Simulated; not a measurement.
# Palladium, dhcp under PBEsol: from relaxation to bulk modulus, part 2 of 3

The plan for palladium in the dhcp structure: relax it, solve it on a dense k-mesh, then scale the cell to 7 volumes from 88 to 112 % of the relaxed one and try a fit of the equation of state. The k-meshes are 13×13×4 for the relaxation; 17×17×5 for the dense run; 15×15×4 for the volumes.

DFT, PBEsol, plane waves (420 eV) with PAW, scalar-relativistic.

### Step 4. Equation of state: 88 %

The input, input.yaml:

```yaml
crystal:
  lattice:
    - [2.6175729493, 0.0, 0.0]
    - [-1.3087864747, 2.2668846704, 0.0]
    - [0.0, 0.0, 8.6512024939]
  atoms:
    - { symbol: Pd, position: [0.0, 1.0, 0.0], spin: 0.176 }
    - { symbol: Pd, position: [0.0, 1.0, 0.5], spin: 0.176 }
    - { symbol: Pd, position: [0.3333333333, 0.6666666667, 0.25], spin: 0.171 }
    - { symbol: Pd, position: [0.6666666667, 0.3333333333, 0.75], spin: 0.171 }
hamiltonian:
  xc: pbesol
  pseudopotentials:
    kind: paw
    paw:
      Pd: "pseudopotentials/Pd.paw"
basis:
  ecutwfc: 420
  fft_grid_basis: typed
kpoints:
  mp_grid: { grid: [15, 15, 4], shift: [0, 0, 0] }
magnetization:
  spin_polarized: true
scf:
  occupations: { method: fermi_dirac, width: 0.05 }
  lower_state_search: "off"
output:
  stress: true
  write_density: true
  write_potential: true
  elf: true
  volumetric_format: npy
```

Standard output:

```text
Warning: <dir> the record states the generating functional pbe (its physics header spells it `PBE`), which answers neither for hamiltonian.xc's functional nor for the pbesol family's — results may be inconsistent (PPs are generated against a specific XC)
Warning: RAYON_NUM_THREADS=2 ignored (pool sized by the plan → 2); use --threads N
Engine: dft, x86_64-unknown-linux-gnu
Pseudopotentials: kind: paw
Pseudopotential: Pd, paw, valence charge 18, recommended cutoff 420 eV (normal), <dir>
Functional definition: PBEsol
  exchange = pbesol_x
  correlation = pbesol_c
Crystal: 4 atoms, lattice volume = 51.334 Å³
Basis set: ecut = 420 eV, 1019 PW (Γ)
Bands: 44, of which v1, the nominal top of the filled ones, is band 36 counted from 1 (35 counted from 0)
Symmetry: 24 space group operations
Space group: P63/mmc (ITA 194), of the structure as read, at distance tolerance 3.7e-5 Å
Magnetic group: BNS 194.263 (UNI 1493), of the structure as read, at distance tolerance 3.7e-5 Å
k-points: 81 of 900
Non-local potential: Pd, projectors of the file, l = 0: 2, l = 1: 2, l = 2: 2, l = 3: 1
PAW form: soft (Blöchl's): semilocal exchange-correlation on the pseudo side does not see the compensation charge
PAW frozen core: Pd, regenerated for the run's functional, and the local potential with it (the file was generated under x = pbe(κ = 0.804, μ = 0.2195149727645171), c = pbe(β = 0.06672455060314922))
PAW one-centre angular grid: Pd, 590 points (default); XC on 64 Gauss nodes
Initial density: superposition of atomic densities (chi_scale 0.1, normalization cell)
Starting moments: Σ|m| = 0.694 μB on 4 of 4 sites
Initial wavefunctions: pseudopotential atomic-orbital guess
Functional: x = pbesol(κ = 0.804, μ = 0.12345679012345678), c = pbesol(β = 0.046)
SCF iter   1: F=—  HF=-27629.738416 eV  |F-HF|=—  |Δ(HF+E_count)|=         —  Δρ=8.74e-2 (↑8.74e-2 ↓8.04e-2)  dr2=1.32e1  dr2_m=1.29e-2  M=0.422 μB ∫|m|=0.429 μB  β_m=0.30  ethr=3.10e-3  ⟨swp⟩=6.3  Hψ=25985  notcnv=0  defer=8
preconditioner: auto → Kerker (q_TF=auto, 2.887 Å⁻¹)  [metal: Δε(μ)=0.006 eV  Ē_g=10.422 eV  σ=0.050 eV  W_gap=0.03  n_scr=24 (ndim 8)  ℏωp=32.8 eV  f_vac=0.000  D(μ)=6.93/eV (n_scr^D=96)]
spin=Collinear: Kerker preconditioning applied to the charge; magnetization (m = ρ↑ − ρ↓) channel mixes plain (no charge-response kernel on spin).
SCF iter   2: F=—  HF=-27627.297169 eV  |F-HF|=—  |Δ(HF+E_count)|=    2.44e0  Δρ=5.41e-2 (↑5.41e-2 ↓4.95e-2)  dr2=4.95e0  dr2_m=7.22e-3  M=0.403 μB ∫|m|=0.414 μB  β_m=0.30  ethr=3.10e-3  ⟨swp⟩=2.0  Hψ=12073  notcnv=0  defer=324
SCF iter   3: F=—  HF=-27625.877683 eV  |F-HF|=—  |Δ(HF+E_count)|=    1.42e0  Δρ=1.72e-2 (↑1.49e-2 ↓1.72e-2)  dr2=1.79e-1  dr2_m=4.35e-3  M=0.379 μB ∫|m|=0.395 μB  β_m=0.30  ethr=3.10e-3  ⟨swp⟩=2.4  Hψ=12373  notcnv=0  defer=324
SCF iter   4: F=—  HF=-27625.870771 eV  |F-HF|=—  |Δ(HF+E_count)|=   6.91e-3  Δρ=5.23e-3 (↑5.23e-3 ↓4.21e-3)  dr2=2.42e-2  dr2_m=3.32e-3  M=0.351 μB ∫|m|=0.368 μB  β_m=0.30  ethr=2.48e-4  ⟨swp⟩=2.0  Hψ=14553  notcnv=0  defer=357
SCF iter   5: F=—  HF=-27625.869286 eV  |F-HF|=—  |Δ(HF+E_count)|=   1.48e-3  Δρ=2.85e-3 (↑2.70e-3 ↓2.85e-3)  dr2=1.82e-3  dr2_m=2.51e-3  M=0.328 μB ∫|m|=0.346 μB  β_m=0.30  ethr=3.37e-5  ⟨swp⟩=2.3  Hψ=9369  notcnv=0  defer=357
SCF iter   6: F=—  HF=-27625.869172 eV  |F-HF|=—  |Δ(HF+E_count)|=   1.14e-4  Δρ=2.35e-3 (↑2.31e-3 ↓2.35e-3)  dr2=9.63e-4  dr2_m=1.98e-3  M=0.306 μB ∫|m|=0.325 μB  β_m=0.30  ethr=2.52e-6  ⟨swp⟩=1.0  Hψ=6771  notcnv=0  defer=357
SCF iter   7: F=—  HF=-27625.869185 eV  |F-HF|=—  |Δ(HF+E_count)|=   1.37e-5  Δρ=1.93e-3 (↑1.93e-3 ↓1.78e-3)  dr2=3.99e-5  dr2_m=1.59e-3  M=0.287 μB ∫|m|=0.305 μB  β_m=0.30  ethr=1.34e-6  ⟨swp⟩=2.8  Hψ=11534  notcnv=0  defer=357
SCF iter   8: F=—  HF=-27625.869387 eV  |F-HF|=—  |Δ(HF+E_count)|=   2.01e-4  Δρ=1.71e-3 (↑1.71e-3 ↓1.64e-3)  dr2=1.84e-5  dr2_m=1.31e-3  M=0.268 μB ∫|m|=0.286 μB  β_m=0.30  ethr=5.55e-8  ⟨swp⟩=1.4  Hψ=7275  notcnv=0  defer=357
SCF iter   9: F=—  HF=-27625.869534 eV  |F-HF|=—  |Δ(HF+E_count)|=   1.47e-4  Δρ=1.53e-3 (↑1.52e-3 ↓1.53e-3)  dr2=6.20e-7  dr2_m=1.09e-3  M=0.252 μB ∫|m|=0.269 μB  β_m=0.30  ethr=2.55e-8  ⟨swp⟩=2.0  Hψ=11736  notcnv=0  defer=357
SCF iter  10: F=—  HF=-27625.869689 eV  |F-HF|=—  |Δ(HF+E_count)|=   1.55e-4  Δρ=1.41e-3 (↑1.39e-3 ↓1.41e-3)  dr2=3.44e-7  dr2_m=9.22e-4  M=0.236 μB ∫|m|=0.253 μB  β_m=0.30  ethr=1.39e-10  ⟨swp⟩=13.3  Hψ=47776  notcnv=0
SCF iter  11: F=—  HF=-27625.869822 eV  |F-HF|=—  |Δ(HF+E_count)|=   1.34e-4  Δρ=1.30e-3 (↑1.29e-3 ↓1.30e-3)  dr2=5.21e-8  dr2_m=7.87e-4  M=0.221 μB ∫|m|=0.237 μB  β_m=0.30  ethr=1.39e-10  ⟨swp⟩=6.8  Hψ=45198  notcnv=0
Mixer restart at iter 11: flushing history
spin-set hold released at iteration 11 (site moments contracting): the magnetisation degrees of freedom join the quasi-Newton model from the next iteration; the mixer history was flushed
SCF iter  12: F=—  HF=-27625.869936 eV  |F-HF|=—  |Δ(HF+E_count)|=   1.13e-4  Δρ=1.20e-3 (↑1.20e-3 ↓1.20e-3)  dr2=8.40e-8  dr2_m=6.77e-4  M=0.207 μB ∫|m|=0.223 μB  β_m=0.17  ethr=7.23e-11  ⟨swp⟩=8.9  Hψ=44387  notcnv=0
SCF iter  13: F=—  HF=-27625.870262 eV  |F-HF|=—  |Δ(HF+E_count)|=   3.27e-4  Δρ=9.11e-4 (↑9.11e-4 ↓9.08e-4)  dr2=4.41e-7  dr2_m=3.89e-4  M=0.161 μB ∫|m|=0.174 μB  β_m=0.27  ethr=7.23e-11  ⟨swp⟩=10.6  Hψ=54618  notcnv=0
SCF iter  14: F=—  HF=-27625.870590 eV  |F-HF|=—  |Δ(HF+E_count)|=   3.28e-4  Δρ=4.92e-4 (↑4.85e-4 ↓4.92e-4)  dr2=1.15e-5  dr2_m=1.11e-4  M=0.093 μB ∫|m|=0.101 μB  β_m=0.52  ethr=7.23e-11  ⟨swp⟩=4.2  Hψ=21629  notcnv=0
SCF iter  15: F=—  HF=-27625.870748 eV  |F-HF|=—  |Δ(HF+E_count)|=   1.57e-4  Δρ=1.09e-4 (↑1.06e-4 ↓1.09e-4)  dr2=2.33e-7  dr2_m=5.28e-6  M=0.017 μB ∫|m|=0.020 μB  β_m=0.76  ethr=7.23e-11  ⟨swp⟩=4.0  Hψ=21304  notcnv=0
SCF iter  16: F=—  HF=-27625.870757 eV  |F-HF|=—  |Δ(HF+E_count)|=   9.73e-6  Δρ=5.73e-5 (↑5.73e-5 ↓4.40e-5)  dr2=5.29e-6  dr2_m=4.46e-7  M=0.005 μB ∫|m|=0.005 μB  β_m=0.78  ethr=7.23e-11  ⟨swp⟩=10.3  Hψ=47584  notcnv=0
SCF iter  17: F=—  HF=-27625.870758 eV  |F-HF|=—  |Δ(HF+E_count)|=   4.17e-7  Δρ=1.17e-5 (↑6.13e-6 ↓1.17e-5)  dr2=1.26e-7  dr2_m=1.93e-8  M=-0.000 μB ∫|m|=0.000 μB  β_m=0.78  ethr=7.23e-11  ⟨swp⟩=3.0  Hψ=15165  notcnv=0
iter 18 did not close the SCF: its close was put off for a magnetic moment that had not settled (scf_convergence_deferred on its scf_iter line)
SCF iter  18: F=-27625.870758 eV  HF=-27625.870758 eV  |F-HF|=1.95e-9  |Δ(HF+E_count)|=   2.19e-9  Δρ=3.65e-6 (↑3.65e-6 ↓3.22e-6)  dr2=2.16e-10  dr2_m=5.46e-9  M=-0.000 μB ∫|m|=0.000 μB  β_m=0.89  ethr=7.23e-11  ⟨swp⟩=7.3  Hψ=37018  notcnv=0
iter 19 did not close the SCF: its close was put off for a magnetic moment that had not settled (scf_convergence_deferred on its scf_iter line)
SCF iter  19: F=-27625.870758 eV  HF=-27625.870758 eV  |F-HF|=6.91e-11  |Δ(HF+E_count)|=   3.04e-9  Δρ=1.05e-6 (↑1.05e-6 ↓1.05e-6)  dr2=8.29e-11  dr2_m=4.77e-10  M=-0.000 μB ∫|m|=0.000 μB  β_m=0.94  ethr=1.00e-12  ⟨swp⟩=4.0  Hψ=33670  notcnv=0
SCF iter  20: F=-27625.870758 eV  HF=-27625.870758 eV  |F-HF|=2.91e-11  |Δ(HF+E_count)|=  2.18e-10  Δρ=3.11e-7 (↑1.60e-7 ↓3.11e-7)  dr2=3.28e-11  dr2_m=1.89e-11  M=-0.000 μB ∫|m|=0.000 μB  ethr=1.00e-12  ⟨swp⟩=3.6  Hψ=31891  notcnv=0
WARN: the starting moments were not kept: the SCF closed with an absolute magnetisation of 7.5e-6 μB, where they sum to 0.694 μB in size (4 sites). That is at most 0.1 of that sum. Measured as dr2_m measures the in/out step, that magnetisation stands 1.6e-11 eV from none, at or under the dr2_threshold of 1.0e-7 eV: it is no larger than a step whose dr2_m would equal this threshold. The system may hold no moment; this SCF shows only that its start led to no more than that. To try another start: raise the starting moments (crystal.atoms[].spin, magnetization.per_species, magnetization.initial_magnetization, or on a non-collinear deck that types none of these the spinor_matrix: blocks that start its atoms; where the total moment is fixed, keep their sum and leave initial_magnetization as it is; typed ones take the place of any that the run laid by itself, positive ones on a crystal's lanthanoids without a Hubbard term where scf.initial_density.shell_occupations: [] is typed) or, if the notice of its spin-set hold's release reads "site moments contracting" or "site moments show no strong build", lengthen the hold (scf.mixing.spin_hold: { on: { confirm: 4 } }). Each may lead to a state that holds a moment. A second SCF, from the converged charge density, with the starting moments and any scf.initial_density.shell_occupations laid on it anew, would have followed, and was not run: the deck does not ask for one (magnetization.retry_lost_moments is false, the default). To let it run, set magnetization.retry_lost_moments: true and run the deck again, where that key's refused combinations let it; where memory then withholds it, that run's warning says so.
SCF 1 converged in 20 iterations: F = -27625.870758 eV  dr2 = 3.28e-11
SCF converged after 20 iterations
Magnetization: -0.0000 μB (36.0000 up, 36.0000 down)
Absolute magnetization: 0.0000 μB (∫|ρ↑−ρ↓|, with the PAW one-centre terms)
Spin contamination: 0.0000 ħ² per cell (⟨S²⟩ above its minimum at these occupations)
Per-site moments (μB) at R_I (Å): [(5.29294243184045e-8, 1.0797488415975014), (5.292942443504009e-8, 1.0797488415975014), (-2.89050874471909e-6, 1.0797488415975014), (-2.890508744590661e-6, 1.0797488415975014)]
Free energy (F): -27625.870758 eV
Harris-Foulkes:  -27625.870758 eV  (|F-HF|=2.91e-11)
Internal energy: -27625.809523 eV  (E = F + TS)
E sigma→0 (E₀):  -27625.840140 eV
Entropy (-TS):   -0.061235 eV (-15.309 meV/atom)
Fermi energy:    23.688562 eV
--- Per-component energies (eV) ---
  E_band       = -307.803548
  E_kinetic    = 2070.920092
  E_local      = -6210.049527  (includes V_loc(G=0)·N_el)
  E_nonlocal   = 876.649455
  E_hartree    = 2564.542322
  E_xc         = -678.142641
  E_vxc        = -854.603987  (∫ρ·V_xc dr)
  E_paw        = -14740.230115  (= ΣΔE_a)
  E_vpaw       = -1319.805362  (= ΣTr[D̂ρ^β])
  E_aug_tail   = 0.000736  (compensation charges beyond the density's cutoff)
  E_ewald      = -11510.709942
  E_core_change = 1.210096  (= ΣΔE_core)
  E_smearing   = -0.061235  (= −TS)
  E_closure    = 0.000000  (closes the sum)
  Σ components = -27625.870758   (vs F -27625.870758, Δ=0.00e0)
--- Stress (GPa, compression-positive) ---
       36.775737       0.000000      -0.000000
        0.000000      36.775737      -0.000000
       -0.000000      -0.000000      36.022294
  P = ⅓ Tr σ = 36.5246 GPa (365.246 kbar)
--- Band table (eV; the first three rows and the last of 162) ---
  k-point 0 ↑: bands = ["-60.8865", "-60.8486", "-60.8238", "-60.7855", "-26.9174", "-26.6135", "-26.5672", "-26.3645", "-26.3645", "-26.3261", "-26.3261", "-26.3134", "-26.3134", "-26.2748", "-26.2748", "-26.2540", "15.2785", "17.0684", "17.0777", "17.1173", "19.9949", "20.0003", "20.0432", "20.0523", "20.0523", "20.0957", "20.0957", "20.4384", "20.4384", "20.5349", "20.5349", "21.7750", "21.7750", "22.3498", "22.3498", "22.8018", "22.8018", "23.5320", "23.5320", "24.1564", "31.9218", "38.5457", "39.1392", "40.3467"]
  k-point 1 ↑: bands = ["-60.8829", "-60.8586", "-60.8137", "-60.7892", "-26.8930", "-26.7184", "-26.4610", "-26.3611", "-26.3611", "-26.3379", "-26.3379", "-26.3016", "-26.3016", "-26.2798", "-26.2782", "-26.2782", "15.4372", "16.5179", "17.1542", "17.2806", "19.7441", "19.9439", "20.0905", "20.0905", "20.1374", "20.1374", "20.3821", "20.3821", "20.4682", "20.4682", "20.9034", "21.8620", "21.8620", "22.2496", "22.2496", "22.9445", "22.9445", "23.4435", "23.4435", "23.5396", "32.7257", "36.8234", "39.8485", "40.5296"]
  k-point 2 ↑: bands = ["-60.8729", "-60.8729", "-60.7994", "-60.7994", "-26.8231", "-26.8231", "-26.3529", "-26.3529", "-26.3517", "-26.3517", "-26.3517", "-26.3517", "-26.2877", "-26.2877", "-26.2877", "-26.2877", "15.8862", "15.8862", "17.2404", "17.2404", "19.8136", "19.8136", "20.1719", "20.1719", "20.1719", "20.1719", "20.3468", "20.3468", "20.3468", "20.3468", "22.0550", "22.0550", "22.0550", "22.0550", "22.2244", "22.2244", "23.2143", "23.2143", "23.2143", "23.2143", "34.5985", "34.5985", "40.4560", "40.4560"]
  k-point 80 ↓: bands = ["-60.7673", "-60.7673", "-60.7424", "-60.7424", "-26.8005", "-26.8005", "-26.7660", "-26.7660", "-26.6927", "-26.6927", "-26.6717", "-26.6717", "-26.4504", "-26.4504", "-26.4205", "-26.4205", "18.0909", "18.0909", "18.6757", "18.6757", "19.0005", "19.0005", "19.1900", "19.1900", "20.0423", "20.0423", "20.0621", "20.0621", "21.3775", "21.3775", "22.0397", "22.0397", "23.2526", "23.2526", "23.4779", "23.4779", "30.5389", "30.5389", "30.8004", "30.8004", "31.4834", "31.4834", "34.8858", "34.8858"]
```

Run time: 15 s. Hardware: 2 threads of an x86-64 CPU, shared host; peak memory 0.53 GiB.

Density in a lattice plane of the grid's cell (edges 2.62 and 8.65 Å, at 0.000 of the third edge), which holds Pd. It is the smooth density of the valence electrons, not physical close to the nuclei.

Values in e/Å³, 12 rows by 6 columns:
```
 3.36  1.74  0.47  0.27  0.47  1.74
 0.28  0.31  0.45  0.59  0.45  0.31
 0.29  0.45  1.31  2.53  1.31  0.45
 0.28  0.31  0.45  0.59  0.45  0.31
 3.36  1.74  0.47  0.27  0.47  1.74
13.93  9.53  1.51  0.39  1.51  9.53
 3.36  1.74  0.47  0.27  0.47  1.74
 0.28  0.31  0.45  0.59  0.45  0.31
 0.29  0.45  1.31  2.53  1.31  0.45
 0.28  0.31  0.45  0.59  0.45  0.31
 3.36  1.74  0.47  0.27  0.47  1.74
13.93  9.53  1.51  0.39  1.51  9.53
```
Columns run along the first of these edges and rows up along the second, over one cell in 6 and 12 even steps from the bottom left corner. Atoms in the plane (fractional): Pd at (1.00, 0.00), Pd at (1.00, 0.50).

### Step 5. Equation of state: 92 %

input.yaml: that of step 4 with these lines changed.

```diff
@@ -2,5 +2,5 @@
   lattice:
-    - [2.6175729493, 0.0, 0.0]
-    - [-1.3087864747, 2.2668846704, 0.0]
-    - [0.0, 0.0, 8.6512024939]
+    - [2.656646963, 0.0, 0.0]
+    - [-1.3283234815, 2.3007237588, 0.0]
+    - [0.0, 0.0, 8.7803439585]
   atoms:
@@ -28,5 +28 @@
   stress: true
-  write_density: true
-  write_potential: true
-  elf: true
-  volumetric_format: npy
```

Standard output (excerpt; [...] marks lines left out):

```text
Warning: <dir> the record states the generating functional pbe (its physics header spells it `PBE`), which answers neither for hamiltonian.xc's functional nor for the pbesol family's — results may be inconsistent (PPs are generated against a specific XC)
Warning: RAYON_NUM_THREADS=2 ignored (pool sized by the plan → 2); use --threads N
[...]
[... 3 set-up lines as earlier in the session ...]
[...]
Crystal: 4 atoms, lattice volume = 53.667 Å³
Basis set: ecut = 420 eV, 1091 PW (Γ)
Bands: 44, of which v1, the nominal top of the filled ones, is band 36 counted from 1 (35 counted from 0)
[... 1 set-up line as earlier in the session ...]
[...]
WARN: the starting moments were not kept: the SCF closed with an absolute magnetisation of 1.2e-5 μB, where they sum to 0.694 μB in size (4 sites). That is at most 0.1 of that sum. Measured as dr2_m measures the in/out step, that magnetisation stands 3.4e-11 eV from none, at or under the [...]
SCF converged after 21 iterations
Magnetization: -0.0000 μB (36.0000 up, 36.0000 down)
Absolute magnetization: 0.0000 μB (∫|ρ↑−ρ↓|, with the PAW one-centre terms)
Spin contamination: 0.0000 ħ² per cell (⟨S²⟩ above its minimum at these occupations)
Per-site moments (μB) at R_I (Å): [(2.42710442677676e-6, 1.0958668722268359), (2.4271044269057977e-6, 1.0958668722268359), (-3.310184229961299e-6, 1.0958668722268359), (-3.310184229843013e-6, 1.0958668722268359)]
Free energy (F): -27626.285927 eV
[...]
E sigma→0 (E₀):  -27626.253249 eV
Entropy (-TS):   -0.065357 eV (-16.339 meV/atom)
Fermi energy:    22.340797 eV
[...]
--- Stress (GPa, compression-positive) ---
       21.322140       0.000000       0.000000
        0.000000      21.322140       0.000000
        0.000000       0.000000      20.784953
  P = ⅓ Tr σ = 21.1431 GPa (211.431 kbar)
```

Wall time 11 s (2 threads of an x86-64 CPU, shared host); peak memory 0.54 GiB.

### Step 6. Equation of state: 96 %

input.yaml: that of step 5 with these lines changed.

```diff
@@ -2,5 +2,5 @@
   lattice:
-    - [2.656646963, 0.0, 0.0]
-    - [-1.3283234815, 2.3007237588, 0.0]
-    - [0.0, 0.0, 8.7803439585]
+    - [2.6946041907, 0.0, 0.0]
+    - [-1.3473020953, 2.3335956823, 0.0]
+    - [0.0, 0.0, 8.9057943927]
   atoms:
```

Standard output (excerpt; [...] marks lines left out):

```text
Warning: <dir> the record states the generating functional pbe (its physics header spells it `PBE`), which answers neither for hamiltonian.xc's functional nor for the pbesol family's — results may be inconsistent (PPs are generated against a specific XC)
Warning: RAYON_NUM_THREADS=2 ignored (pool sized by the plan → 2); use --threads N
[...]
[... 3 set-up lines as earlier in the session ...]
[...]
Crystal: 4 atoms, lattice volume = 56.001 Å³
Basis set: ecut = 420 eV, 1091 PW (Γ)
Bands: 44, of which v1, the nominal top of the filled ones, is band 36 counted from 1 (35 counted from 0)
[... 1 set-up line as earlier in the session ...]
[...]
WARN: the starting moments were not kept: the SCF closed with an absolute magnetisation of 3.5e-5 μB, where they sum to 0.694 μB in size (4 sites). That is at most 0.1 of that sum. Measured as dr2_m measures the in/out step, that magnetisation stands 2.5e-10 eV from none, at or under the [...]
SCF converged after 22 iterations
Magnetization: 0.0000 μB (36.0000 up, 36.0000 down)
Absolute magnetization: 0.0000 μB (∫|ρ↑−ρ↓|, with the PAW one-centre terms)
Spin contamination: 0.0000 ħ² per cell (⟨S²⟩ above its minimum at these occupations)
Per-site moments (μB) at R_I (Å): [(1.0460379580090443e-5, 1.111524228666082), (1.0460379580130358e-5, 1.111524228666082), (6.759691616786003e-6, 1.111524228666082), (6.75969161670079e-6, 1.111524228666082)]
Free energy (F): -27626.503334 eV
[...]
E sigma→0 (E₀):  -27626.468569 eV
Entropy (-TS):   -0.069530 eV (-17.382 meV/atom)
Fermi energy:    21.108463 eV
[...]
--- Stress (GPa, compression-positive) ---
        9.352710       0.000000      -0.000000
        0.000000       9.352710       0.000000
       -0.000000       0.000000       8.946107
  P = ⅓ Tr σ = 9.2172 GPa (92.172 kbar)
```

It took 13 s on 2 threads of an x86-64 CPU, shared host; peak memory 0.54 GiB.

### Step 7. Equation of state: 100 %

input.yaml: that of step 6 with these lines changed.

```diff
@@ -2,5 +2,5 @@
   lattice:
-    - [2.6946041907, 0.0, 0.0]
-    - [-1.3473020953, 2.3335956823, 0.0]
-    - [0.0, 0.0, 8.9057943927]
+    - [2.7315211643, 0.0, 0.0]
+    - [-1.3657605821, 2.3655667193, 0.0]
+    - [0.0, 0.0, 9.0278067379]
   atoms:
```

Standard output (excerpt; [...] marks lines left out):

```text
Warning: <dir> the record states the generating functional pbe (its physics header spells it `PBE`), which answers neither for hamiltonian.xc's functional nor for the pbesol family's — results may be inconsistent (PPs are generated against a specific XC)
Warning: RAYON_NUM_THREADS=2 ignored (pool sized by the plan → 2); use --threads N
[...]
[... 3 set-up lines as earlier in the session ...]
[...]
Crystal: 4 atoms, lattice volume = 58.334 Å³
Basis set: ecut = 420 eV, 1165 PW (Γ)
Bands: 44, of which v1, the nominal top of the filled ones, is band 36 counted from 1 (35 counted from 0)
[... 1 set-up line as earlier in the session ...]
[...]
WARN: the starting moments were not kept: the SCF closed with an absolute magnetisation of 5.8e-5 μB, where they sum to 0.694 μB in size (4 sites). That is at most 0.1 of that sum. Measured as dr2_m measures the in/out step, that magnetisation stands 6.3e-10 eV from none, at or under the [...]
SCF converged after 21 iterations
Magnetization: 0.0001 μB (36.0000 up, 36.0000 down)
Absolute magnetization: 0.0001 μB (∫|ρ↑−ρ↓|, with the PAW one-centre terms)
Spin contamination: 0.0000 ħ² per cell (⟨S²⟩ above its minimum at these occupations)
Per-site moments (μB) at R_I (Å): [(1.5049602171479517e-5, 1.1267524802835984), (1.5049602171490283e-5, 1.1267524802835984), (1.2988075781933078e-5, 1.1267524802835984), (1.2988075781830355e-5, 1.1267524802835984)]
Free energy (F): -27626.567358 eV
[...]
E sigma→0 (E₀):  -27626.530462 eV
Entropy (-TS):   -0.073792 eV (-18.448 meV/atom)
Fermi energy:    19.976948 eV
[...]
--- Stress (GPa, compression-positive) ---
        0.059974       0.000000      -0.000000
        0.000000       0.059974      -0.000000
       -0.000000      -0.000000      -0.214403
  P = ⅓ Tr σ = -0.0315 GPa (-0.315 kbar)
```

Run time: 12 s. Hardware: 2 threads of an x86-64 CPU, shared host; peak memory 0.55 GiB.

(Part 2 of 3 ends here.)
